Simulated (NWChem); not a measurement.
# cyclopentadiene (C₅H₆); SMILES C1=CCC=C1

```xyz
11

C      0.7341     0.0000    -0.9999
C      1.1839     0.0000     0.2869
C      0.0000     0.0000     1.2137
C     -1.1839     0.0000     0.2869
C     -0.7341     0.0000    -0.9999
H      1.3590     0.0000    -1.9045
H      2.2307     0.0000     0.6192
H      0.0000     0.8851     1.8919
H      0.0000    -0.8851     1.8919
H     -2.2307     0.0000     0.6192
H     -1.3590     0.0000    -1.9045
```
Atoms are numbered in this order, from 1.

Program: NWChem. Structure relaxed at the PBE-D3(BJ)/def2-SVP level. Level: PBE0/def2-SVP with SMD (1 M gas to 1 M solution), gas-phase geometry.

```json
[
 {"solvent": "water", "dielectric constant": "78.4", "solvation free energy (kcal/mol)": "-0.9", "cavity-dispersion-structure term (kcal/mol)": "2.5", "dipole in solution (D)": "0.90"},
 {"solvent": "ethyl acetate", "dielectric constant": "5.99", "solvation free energy (kcal/mol)": "-4.7", "cavity-dispersion-structure term (kcal/mol)": "-2.0", "dipole in solution (D)": "0.82"},
 {"solvent": "dichloromethane", "dielectric constant": "8.93", "solvation free energy (kcal/mol)": "-5.7", "cavity-dispersion-structure term (kcal/mol)": "-2.7", "dipole in solution (D)": "0.85"},
 {"solvent": "diethyl ether", "dielectric constant": "4.24", "solvation free energy (kcal/mol)": "-5.0", "cavity-dispersion-structure term (kcal/mol)": "-2.4", "dipole in solution (D)": "0.79"},
 {"solvent": "dimethyl sulfoxide", "dielectric constant": "46.8", "solvation free energy (kcal/mol)": "-3.4", "cavity-dispersion-structure term (kcal/mol)": "0.0", "dipole in solution (D)": "0.90"},
 {"solvent": "tetrahydrofuran", "dielectric constant": "7.43", "solvation free energy (kcal/mol)": "-4.7", "cavity-dispersion-structure term (kcal/mol)": "-1.7", "dipole in solution (D)": "0.84"},
 {"solvent": "cyclohexanone", "dielectric constant": "15.6", "solvation free energy (kcal/mol)": "-4.4", "cavity-dispersion-structure term (kcal/mol)": "-1.3", "dipole in solution (D)": "0.87"}
]
```
